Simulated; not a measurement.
# Nb3P: a trial structure relaxed, part 2 of 2

Aim: relax Nb3P from this start, BiF3 (D0_3) type (Fm-3m, No. 225), and see where it ends.

DFT PBE, scalar-relativistic, plane waves, PAW. Earlier steps stand in the parts before.

**4. Rough relaxation on the coarse mesh**

Input file input.yaml:

```yaml
crystal:
  lattice:
    - [0.0, 3.1893233957, 3.1893233957]
    - [3.1893233957, 0.0, 3.1893233957]
    - [3.1893233957, 3.1893233957, 0.0]
  atoms:
    - { symbol: Nb, position: [0.5, 0.5, 0.5] }
    - { symbol: Nb, position: [0.25, 0.25, 0.25] }
    - { symbol: Nb, position: [0.75, 0.75, 0.75] }
    - { symbol: P, position: [0.0, 0.0, 0.0] }
basis:
  ecutwfc: 420
kpoints:
  mp_grid: { grid: [6, 6, 6] }
hamiltonian:
  xc: pbe
scf:
  occupations: { method: gaussian, width: 0.1 }
  lower_state_search: "off"
output:
  forces: true
  stress: true
  eigenvalues: true
relax:
  adjacent_minimum: "off"
  f_tol: 0.04
  max_steps: 70
  cell: { stress_tol: 0.4 }
```

Started as:

```bash
> dft run input.yaml --threads 1 --pin off --max-ram 2560MiB --backend cpu --events-out ev --progress --plain --runs-dir out
```

Output, shortened:

```text
Warning: RAYON_NUM_THREADS=1 ignored (pool sized by the plan → 1); use --threads N
[...]
Pseudopotentials: kind: paw
Pseudopotential: Nb, paw, valence charge 13, recommended cutoff 420 eV (normal), Nb.paw
Pseudopotential: P, paw, valence charge 5, recommended cutoff 420 eV (normal), P.paw
Functional definition: PBE
[...]
Crystal: 4 atoms, lattice volume = 64.882 Å³
Basis set: ecut = 420 eV, 1243 PW (Γ), exchange–correlation on 64×64×64 points (8 copies of the dense FFT grid, shifted against one another)
Bands: 27, of which v1, the nominal top of the filled ones, is band 22 counted from 1 (21 counted from 0)
Symmetry: 48 space group operations
Space group: Fm-3m (ITA 225), of the structure as read, at distance tolerance 4.0e-5 Å
k-points: 16 of 216
[...]
SCF iter   1: F=—  HF=-14412.955006 eV  |F-HF|=—  |Δ(HF+E_count)|=         —  Δρ=5.15e-3  dr2=1.43e-2  ethr=1.77e-3  ⟨swp⟩=5.1  Hψ=1794  notcnv=0
[...]
       -0.012240       0.000000       0.000000
        0.000000      -0.012240      -0.000000
        0.000000       0.000000      -0.012240
  P = ⅓ Tr σ = -0.0122 GPa (-0.122 kbar)
--- Band table (eV; the first three rows and the last of 16) ---
[... band rows left out ...]
[...]
--- Relaxed structure (3 steps of the walk, 2 accepted, 1 SCFs on fresh bases) ---
  F+E_penalty+E_count = -14412.95272538 eV   max|allowed force component| = 9.252e-17 eV/Å   (the final SCF, on the basis selected at the relaxed cell)
  cell:  # Å, volume = 65.0803 Å³
    - [-6.369215041119485e-36, 3.1925656196309897, 3.1925656196309897]
    - [3.1925656196309897, -3.1846075205597433e-35, 3.1925656196309897]
    - [3.1925656196309897, 3.1925656196309897, 0.0]
  atoms:
    - { symbol: Nb, position: [0.49999999999999994, 0.49999999999999994, 0.49999999999999994] }
    - { symbol: Nb, position: [0.24999999999999997, 0.24999999999999997, 0.24999999999999997] }
    - { symbol: Nb, position: [0.7499999999999998, 0.7499999999999998, 0.7499999999999998] }
    - { symbol: P, position: [-1.1177551136394856e-35, 9.737664355579866e-36, 1.0391264839704077e-35] }
```

Run time: 11 s. Hardware: 1 thread of Intel Xeon Platinum 8259CL at 2.50GHz (Skylake/Cascade Lake), shared host; peak memory 0.4 GiB.

Step by step:

| step | E - E(step 1) (eV/cell) | largest force component (eV/Å) | pressure (GPa) | volume (Å³) |
| --- | --- | --- | --- | --- |
| 1 | 0.0000 | 0.0000 | 0.50 | 64.88 |
| 2 | 0.0004 | 0.0000 | -0.69 | 65.35 |
| 3 | -0.0003 | 0.0000 | -0.01 | 65.08 |
| 4 | -0.0003 | 0.0000 | -0.01 | 65.08 |

Step 1 is the start. Step 4 repeats the geometry before it on a plane-wave basis chosen anew for that cell, so its energy need not be comparable with the rows above. Step 2 was tried and not accepted.

Lengths and angles in the start's conventional setting:

|  | before | after | change |
| --- | --- | --- | --- |
| a (Å) | 6.379 | 6.385 | +0.1 % |
| b (Å) | 6.379 | 6.385 | +0.1 % |
| c (Å) | 6.379 | 6.385 | +0.1 % |
| volume (Å³/atom) | 16.22 | 16.27 | +0.3 % |
| shortest distance (Å) | 2.762 | 2.765 | +0.1 % |
| space group (0.01 Å) | Fm-3m | Fm-3m | same |

Forces and stress were held to the start's 48 operations: a distortion of lower symmetry was not tested.

**5. Full relaxation**

Input file input.yaml:

```yaml
crystal:
  lattice:
    - [0.0, 3.1925656196, 3.1925656196]
    - [3.1925656196, 0.0, 3.1925656196]
    - [3.1925656196, 3.1925656196, 0.0]
  atoms:
    - { symbol: Nb, position: [0.5, 0.5, 0.5] }
    - { symbol: Nb, position: [0.25, 0.25, 0.25] }
    - { symbol: Nb, position: [0.75, 0.75, 0.75] }
    - { symbol: P, position: [0.0, 0.0, 0.0] }
basis:
  ecutwfc: 420
kpoints:
  mp_grid: { grid: [12, 12, 12] }
hamiltonian:
  xc: pbe
scf:
  occupations: { method: gaussian, width: 0.1 }
output:
  forces: true
  stress: true
  eigenvalues: true
relax:
  adjacent_minimum: "off"
  f_tol: 0.01
  max_steps: 80
  cell: { stress_tol: 0.05 }
```

Started as:

```bash
> dft run input.yaml --threads 1 --pin off --max-ram 2560MiB --backend cpu --events-out ev --progress --plain --runs-dir out
```

Output:

```text
Warning: RAYON_NUM_THREADS=1 ignored (pool sized by the plan → 1); use --threads N
[... 9 set-up lines as earlier in the session ...]
Crystal: 4 atoms, lattice volume = 65.080 Å³
Basis set: ecut = 420 eV, 1243 PW (Γ), exchange–correlation on 64×64×64 points (8 copies of the dense FFT grid, shifted against one another)
Bands: 27, of which v1, the nominal top of the filled ones, is band 22 counted from 1 (21 counted from 0)
[... 2 set-up lines as earlier in the session ...]
k-points: 72 of 1728
[... 8 set-up lines as earlier in the session ...]
SCF iter   1: F=—  HF=-14412.960714 eV  |F-HF|=—  |Δ(HF+E_count)|=         —  Δρ=5.20e-3  dr2=1.41e-2  ethr=1.77e-3  ⟨swp⟩=5.0  Hψ=8177  notcnv=0
preconditioner: auto → Kerker (q_TF=auto, 2.556 Å⁻¹)  [metal: Δε(μ)=0.023 eV  Ē_g=5.067 eV  σ=0.100 eV  W_gap=0.13  n_scr=14 (ndim 8)  ℏωp=20.6 eV  f_vac=0.000  D(μ)=3.50/eV (n_scr^D=26)]
SCF iter   2: F=—  HF=-14412.958683 eV  |F-HF|=—  |Δ(HF+E_count)|=   2.03e-3  Δρ=2.78e-3  dr2=2.78e-3  ethr=3.19e-5  ⟨swp⟩=1.0  Hψ=2522  notcnv=0
SCF iter   3: F=—  HF=-14412.958717 eV  |F-HF|=—  |Δ(HF+E_count)|=   3.40e-5  Δρ=5.02e-4  dr2=7.03e-5  ethr=6.31e-6  ⟨swp⟩=2.0  Hψ=2463  notcnv=0
SCF iter   4: F=—  HF=-14412.958727 eV  |F-HF|=—  |Δ(HF+E_count)|=   1.01e-5  Δρ=6.54e-5  dr2=1.46e-6  ethr=1.60e-7  ⟨swp⟩=2.8  Hψ=3382  notcnv=0
iter 5 did not close the SCF: its close was put off for the readings that it lacked (scf_convergence_deferred on its scf_iter line)
SCF iter   5: F=-14412.958728 eV  HF=-14412.958728 eV  |F-HF|=1.43e-8  |Δ(HF+E_count)|=   5.47e-7  Δρ=1.36e-5  dr2=6.62e-8  ethr=3.32e-9  ⟨swp⟩=2.2  Hψ=3223  notcnv=0
SCF iter   6: F=-14412.958728 eV  HF=-14412.958728 eV  |F-HF|=8.04e-10  |Δ(HF+E_count)|=   1.83e-8  Δρ=2.32e-6  dr2=2.71e-9  ethr=1.51e-10  ⟨swp⟩=3.2  Hψ=6076  notcnv=0
SCF 1 converged in 6 iterations: F = -14412.958728 eV  dr2 = 2.71e-9
relax step   1: F+E_penalty+E_count = -14412.95872765 eV  Δ(F+E_penalty+E_count) = +0.000e0 eV  max|allowed force component| = 1.850e-17 eV/Å  Δτ_max = 0.0000 Å  P = +0.069 GPa  Ω = 65.080 Å³  (6 SCF iters, dr2 threshold 1.00e-7 eV, accepted)
Crystal: 4 atoms, lattice volume = 65.146 Å³
[... 2 set-up lines as earlier in the session ...]
iter 1 solved again at ethr=3.15e-9 eV; its pass at ethr=3.10e-3 eV (dr2=1.39e-6 eV) is discarded
SCF iter   1: F=—  HF=-14412.958710 eV  |F-HF|=—  |Δ(HF+E_count)|=         —  Δρ=4.45e-5  dr2=1.33e-6  ethr=3.15e-9  ⟨swp⟩=2.0  Hψ=10403  notcnv=0
preconditioner: auto → Kerker (q_TF=auto, 2.556 Å⁻¹)  [metal: Δε(μ)=0.029 eV  Ē_g=5.075 eV  σ=0.100 eV  W_gap=0.16  n_scr=14 (ndim 8)  ℏωp=20.6 eV  f_vac=0.000  D(μ)=3.49/eV (n_scr^D=26)]
SCF iter   2: F=—  HF=-14412.958708 eV  |F-HF|=—  |Δ(HF+E_count)|=   2.05e-6  Δρ=2.48e-5  dr2=3.28e-7  ethr=3.03e-9  ⟨swp⟩=1.1  Hψ=1953  notcnv=0
iter 3 did not close the SCF: its close was put off for the readings that it lacked (scf_convergence_deferred on its scf_iter line)
SCF iter   3: F=-14412.958708 eV  HF=-14412.958708 eV  |F-HF|=2.11e-10  |Δ(HF+E_count)|=   1.73e-8  Δρ=3.58e-6  dr2=4.72e-9  ethr=7.45e-10  ⟨swp⟩=2.0  Hψ=2265  notcnv=0
iter 4 did not close the SCF: its close was put off for the readings that it lacked (scf_convergence_deferred on its scf_iter line)
SCF iter   4: F=-14412.958708 eV  HF=-14412.958708 eV  |F-HF|=1.02e-10  |Δ(HF+E_count)|=   1.03e-9  Δρ=6.10e-7  dr2=2.26e-10  ethr=1.07e-11  ⟨swp⟩=2.9  Hψ=3631  notcnv=0
iter 5 did not close the SCF: its close was put off for the readings that it lacked (scf_convergence_deferred on its scf_iter line)
SCF iter   5: F=-14412.958708 eV  HF=-14412.958708 eV  |F-HF|=7.28e-12  |Δ(HF+E_count)|=  2.91e-11  Δρ=7.97e-8  dr2=5.63e-12  ethr=1.00e-12  ⟨swp⟩=2.2  Hψ=2462  notcnv=0
SCF iter   6: F=-14412.958708 eV  HF=-14412.958708 eV  |F-HF|=5.46e-12  |Δ(HF+E_count)|=  3.64e-12  Δρ=1.71e-8  dr2=2.11e-13  ethr=1.00e-12  ⟨swp⟩=1.0  Hψ=4176  notcnv=0
SCF 2 converged in 6 iterations: F = -14412.958708 eV  dr2 = 2.11e-13
relax step   2: F+E_penalty+E_count = -14412.95870795 eV  Δ(F+E_penalty+E_count) = +1.971e-5 eV  max|allowed force component| = 2.301e-16 eV/Å  Δτ_max = 0.0000 Å  P = -0.105 GPa  Ω = 65.146 Å³  energy of the carried Pulay correction = -1.227e-5 eV  (6 SCF iters, dr2 threshold 1.20e-8 eV, rejected (line search))
Crystal: 4 atoms, lattice volume = 65.107 Å³
iter 1 solved again at ethr=1.16e-9 eV; its pass at ethr=3.10e-3 eV (dr2=5.09e-7 eV) is discarded
SCF iter   1: F=—  HF=-14412.958730 eV  |F-HF|=—  |Δ(HF+E_count)|=         —  Δρ=2.67e-5  dr2=4.88e-7  ethr=1.16e-9  ⟨swp⟩=2.1  Hψ=10409  notcnv=0
preconditioner: auto → Kerker (q_TF=auto, 2.556 Å⁻¹)  [metal: Δε(μ)=0.030 eV  Ē_g=5.077 eV  σ=0.100 eV  W_gap=0.17  n_scr=14 (ndim 8)  ℏωp=20.6 eV  f_vac=0.000  D(μ)=3.48/eV (n_scr^D=26)]
SCF iter   2: F=—  HF=-14412.958728 eV  |F-HF|=—  |Δ(HF+E_count)|=   2.07e-6  Δρ=1.48e-5  dr2=1.18e-7  ethr=1.11e-9  ⟨swp⟩=1.2  Hψ=1964  notcnv=0
SCF iter   3: F=—  HF=-14412.958728 eV  |F-HF|=—  |Δ(HF+E_count)|=   7.81e-9  Δρ=2.19e-6  dr2=1.69e-9  ethr=2.68e-10  ⟨swp⟩=2.0  Hψ=2272  notcnv=0
SCF iter   4: F=—  HF=-14412.958728 eV  |F-HF|=—  |Δ(HF+E_count)|=  4.29e-10  Δρ=3.42e-7  dr2=7.87e-11  ethr=3.85e-12  ⟨swp⟩=2.9  Hψ=3659  notcnv=0
iter 5 did not close the SCF: its close was put off for the readings that it lacked (scf_convergence_deferred on its scf_iter line)
SCF iter   5: F=-14412.958728 eV  HF=-14412.958728 eV  |F-HF|=7.28e-12  |Δ(HF+E_count)|=  7.28e-12  Δρ=6.03e-8  dr2=3.64e-12  ethr=1.00e-12  ⟨swp⟩=1.0  Hψ=1944  notcnv=0
SCF iter   6: F=-14412.958728 eV  HF=-14412.958728 eV  |F-HF|=3.64e-12  |Δ(HF+E_count)|=  3.64e-12  Δρ=1.15e-8  dr2=1.22e-13  ethr=1.00e-12  ⟨swp⟩=2.0  Hψ=5558  notcnv=0
SCF 3 converged in 6 iterations: F = -14412.958728 eV  dr2 = 1.22e-13
relax step   3: F+E_penalty+E_count = -14412.95872844 eV  Δ(F+E_penalty+E_count) = -7.873e-7 eV  max|allowed force component| = 2.752e-16 eV/Å  Δτ_max = 0.0000 Å  P = -0.000 GPa  Ω = 65.107 Å³  energy of the carried Pulay correction = -4.877e-6 eV  (6 SCF iters, accepted)
[... 1 set-up line as earlier in the session ...]
iter 1 solved again at ethr=1.22e-8 eV; its pass at ethr=3.10e-3 eV (dr2=5.39e-6 eV) is discarded
SCF iter   1: F=—  HF=-14412.958736 eV  |F-HF|=—  |Δ(HF+E_count)|=         —  Δρ=5.75e-7  dr2=5.19e-11  ethr=1.22e-8  ⟨swp⟩=3.2  Hψ=13844  notcnv=0
eigensolver tolerance schedule: the retry pair's looser diagonalisation over-reported the residual by 103836.08 of it (diagonalisation noise at 0.70 of the residual, at the tolerance the schedule requests for it); recorded, not acted on — ethr = c·dr2/N_el stays at c = 1.0e-1
preconditioner: auto → Kerker (q_TF=auto, 2.556 Å⁻¹)  [metal: Δε(μ)=0.030 eV  Ē_g=5.077 eV  σ=0.100 eV  W_gap=0.16  n_scr=14 (ndim 8)  ℏωp=20.6 eV  f_vac=0.000  D(μ)=3.48/eV (n_scr^D=26)]
SCF iter   2: F=—  HF=-14412.958733 eV  |F-HF|=—  |Δ(HF+E_count)|=   2.45e-6  Δρ=3.37e-7  dr2=1.86e-11  ethr=1.00e-12  ⟨swp⟩=2.4  Hψ=3627  notcnv=0
iter 3 did not close the SCF: its close was put off for the readings that it lacked (scf_convergence_deferred on its scf_iter line)
SCF iter   3: F=-14412.958733 eV  HF=-14412.958733 eV  |F-HF|=1.82e-12  |Δ(HF+E_count)|=  5.46e-12  Δρ=1.48e-7  dr2=2.73e-12  ethr=1.00e-12  ⟨swp⟩=1.0  Hψ=1944  notcnv=0
iter 4 did not close the SCF: its close was put off for the readings that it lacked (scf_convergence_deferred on its scf_iter line)
SCF iter   4: F=-14412.958733 eV  HF=-14412.958733 eV  |F-HF|=3.64e-12  |Δ(HF+E_count)|=  5.46e-12  Δρ=9.13e-9  dr2=2.72e-14  ethr=1.00e-12  ⟨swp⟩=1.0  Hψ=1944  notcnv=0
iter 5 did not close the SCF: its close was put off for the readings that it lacked (scf_convergence_deferred on its scf_iter line)
SCF iter   5: F=-14412.958733 eV  HF=-14412.958733 eV  |F-HF|=1.82e-12  |Δ(HF+E_count)|=  3.64e-12  Δρ=1.46e-9  dr2=9.04e-16  ethr=1.00e-12  ⟨swp⟩=1.0  Hψ=1944  notcnv=0
iter 6 did not close the SCF: its close was put off for the readings that it lacked (scf_convergence_deferred on its scf_iter line)
SCF iter   6: F=-14412.958733 eV  HF=-14412.958733 eV  |F-HF|=1.82e-12  |Δ(HF+E_count)|=  1.82e-12  Δρ=3.57e-10  dr2=5.65e-17  ethr=1.00e-12  ⟨swp⟩=1.0  Hψ=1944  notcnv=0
SCF iter   7: F=-14412.958733 eV  HF=-14412.958733 eV  |F-HF|=1.82e-12  |Δ(HF+E_count)|=    0.00e0  Δρ=3.63e-11  dr2=1.02e-18  ethr=1.00e-12  ⟨swp⟩=1.0  Hψ=4176  notcnv=0
SCF 4 converged in 7 iterations: F = -14412.958733 eV  dr2 = 1.02e-18
relax step   4: F+E_penalty+E_count = -14412.95873321 eV  Δ(F+E_penalty+E_count) = -4.767e-6 eV  max|allowed force component| = 2.440e-16 eV/Å  Δτ_max = 0.0000 Å  P = -0.000 GPa  Ω = 65.107 Å³  stress off target by 1.31e-4 GPa  SCF on the basis re-selected at this cell (its energy is not comparable with the rows above)  (7 SCF iters)
basis re-selected at this cell: Δ(F+E_penalty+E_count) = -4.767e-6 eV, ΔP = +0.000 GPa vs the last step (what re-selecting the basis moved, of the pressure what is left beyond the Pulay correction that the steps carried, after the strain that the cell walked since its last selection, with what the two solves' SCF thresholds leave and, on support functions, any second-order correction that the steps lacked; it is no measure of the basis error at this ecutwfc). This SCF's stress stands 1.31e-4 GPa from its target on what of the cell is left free (relax.cell.stress_tol is 5.00e-2 GPa) and its largest allowed force component is 2.44e-16 eV/Å (relax.f_tol is 1.00e-2 eV/Å): within both
SCF converged after 7 iterations
Free energy (F): -14412.958733 eV
Harris-Foulkes:  -14412.958733 eV  (|F-HF|=1.82e-12)
Internal energy: -14412.941315 eV  (E = F + TS)
E sigma→0 (E₀):  -14412.950024 eV
Entropy (-TS):   -0.017418 eV (-4.355 meV/atom)
Fermi energy:    17.898702 eV
--- Per-component energies (eV) ---
  E_band       = -163.364928
  E_kinetic    = 1262.622818
  E_local      = -2249.620129  (includes V_loc(G=0)·N_el)
  E_nonlocal   = 394.647134
  E_hartree    = 731.865611
  E_xc         = -590.696844
  E_vxc        = -703.362895  (∫ρ·V_xc dr)
  E_paw        = -9790.509059  (= ΣΔE_a)
  E_vpaw       = -331.383105  (= ΣTr[D̂ρ^β])
  E_aug_tail   = 0.000027  (compensation charges beyond the density's cutoff)
  E_ewald      = -4171.250872
  E_smearing   = -0.017418  (= −TS)
  E_closure    = -0.000000  (closes the sum)
  Σ components = -14412.958733   (vs F -14412.958733, Δ=0.00e0)
--- Forces (eV/Å), atoms counted from 1 ---
  atom   1  Nb    -0.00000000    -0.00000000     0.00000000
  atom   2  Nb     0.00000000     0.00000000     0.00000000
  atom   3  Nb    -0.00000000    -0.00000000    -0.00000000
  atom   4  P      0.00000000    -0.00000000     0.00000000
  max |Σ_I F_I| component: 7.86e-17 eV/Å
--- Stress (GPa, compression-positive) ---
       -0.000131       0.000000      -0.000000
        0.000000      -0.000131      -0.000000
       -0.000000       0.000000      -0.000131
  P = ⅓ Tr σ = -0.0001 GPa (-0.001 kbar)
--- Band table (eV; the first three rows and the last of 72) ---
  k-point 0: bands = ["-36.8591", "-36.6526", "-36.3315", "-13.1200", "-13.1200", "-13.1200", "-13.0105", "-13.0105", "-13.0105", "-12.2475", "-12.2475", "-12.2475", "5.9256", "13.1073", "13.1073", "13.1073", "14.0242", "14.0242", "16.9589", "16.9589", "16.9589", "17.0384", "20.1189", "20.1189", "20.1189", "21.3259", "21.3259"]
  k-point 1: bands = ["-36.8534", "-36.6542", "-36.3359", "-13.1703", "-13.1453", "-13.1453", "-12.9882", "-12.9882", "-12.9466", "-12.2628", "-12.2443", "-12.2443", "5.9788", "12.9755", "13.0400", "13.0400", "14.2068", "14.2068", "16.8830", "16.9205", "16.9205", "17.3431", "19.6395", "19.8778", "19.8778", "21.2647", "21.2647"]
  k-point 2: bands = ["-36.8372", "-36.6588", "-36.3484", "-13.2277", "-13.1918", "-13.1918", "-12.9499", "-12.9499", "-12.8561", "-12.2999", "-12.2355", "-12.2355", "6.1236", "12.7113", "12.9405", "12.9405", "14.6362", "14.6362", "16.6008", "16.8220", "16.8220", "18.0504", "19.1168", "19.3951", "19.3951", "21.1081", "21.1081"]
  k-point 71: bands = ["-36.6986", "-36.6986", "-36.4516", "-13.5361", "-13.2314", "-13.2314", "-13.0639", "-12.6700", "-12.6665", "-12.2817", "-12.2817", "-12.1727", "6.7464", "12.7326", "12.7326", "13.6913", "15.1609", "15.9459", "15.9459", "16.4247", "17.3673", "17.3673", "17.5679", "18.8061", "19.6397", "19.7140", "19.7140"]
--- Relaxed structure (3 steps of the walk, 2 accepted, 1 SCFs on fresh bases) ---
  F+E_penalty+E_count = -14412.95873321 eV   max|allowed force component| = 2.440e-16 eV/Å   (the final SCF, on the basis selected at the relaxed cell)
  cell:  # Å, volume = 65.1066 Å³
    - [5.254602408923577e-35, 3.192995518642528, 3.192995518642528]
    - [3.192995518642528, 2.292917414803016e-34, 3.192995518642528]
    - [3.192995518642528, 3.192995518642528, 2.7069163924757836e-35]
  atoms:
    - { symbol: Nb, position: [0.5000000000000001, 0.5000000000000001, 0.5000000000000001] }
    - { symbol: Nb, position: [0.25000000000000006, 0.25000000000000006, 0.25000000000000006] }
    - { symbol: Nb, position: [0.7500000000000001, 0.7500000000000001, 0.7500000000000001] }
    - { symbol: P, position: [-9.347304584647524e-36, 1.806621894511707e-36, -1.484571904620489e-35] }
```

Wall time 36 s (1 thread of Intel Xeon Platinum 8259CL at 2.50GHz (Skylake/Cascade Lake), shared host); peak memory 0.47 GiB.

Relaxation path:

```csv
step,energy from step 1 (eV/cell),largest force component (eV/Å),pressure (GPa),volume (Å³)
1,0.0000,0.0000,0.07,65.08
2,0.0000,0.0000,-0.11,65.15
3,0.0000,0.0000,0.00,65.11
4,0.0000,0.0000,0.00,65.11
```

Step 1 is the start. Step 4 repeats the geometry before it on a plane-wave basis chosen anew for that cell, so its energy need not be comparable with the rows above. Step 2 was tried and not accepted.

Lengths and angles in the start's conventional setting:

|  | before | after | change |
| --- | --- | --- | --- |
| a (Å) | 6.385 | 6.386 | 0.0 % |
| b (Å) | 6.385 | 6.386 | 0.0 % |
| c (Å) | 6.385 | 6.386 | 0.0 % |
| volume (Å³/atom) | 16.27 | 16.28 | 0.0 % |
| shortest distance (Å) | 2.765 | 2.765 | 0.0 % |
| space group (0.01 Å) | Fm-3m | Fm-3m | same |

The run keeps the 48 symmetry operations of the start, so it could not have lowered the symmetry.

**6. Results**

This closing draws on all 2 parts. Changes of volume or cell count from the first structure of part 1.

Formation energies count from the elements, computed with the same settings in runs not shown here.

| quantity | value |
| --- | --- |
| cell (conventional) | a = 6.386 Å, b = 6.386 Å, c = 6.386 Å, α = 90.00°, β = 90.00°, γ = 90.00° |
| space group | Fm-3m (No. 225) |
| volume | 16.28 Å³/atom |
| gap on the mesh | none (metal) |
| formation energy from the elements | -0.106 eV/atom |

What this shows: The space group stayed Fm-3m, and from the first guess the volume went from 17.83 to 16.28 Å³/atom. With -0.11 eV/atom it lies under the elements, which doesn't yet make it stable against other compounds of them.
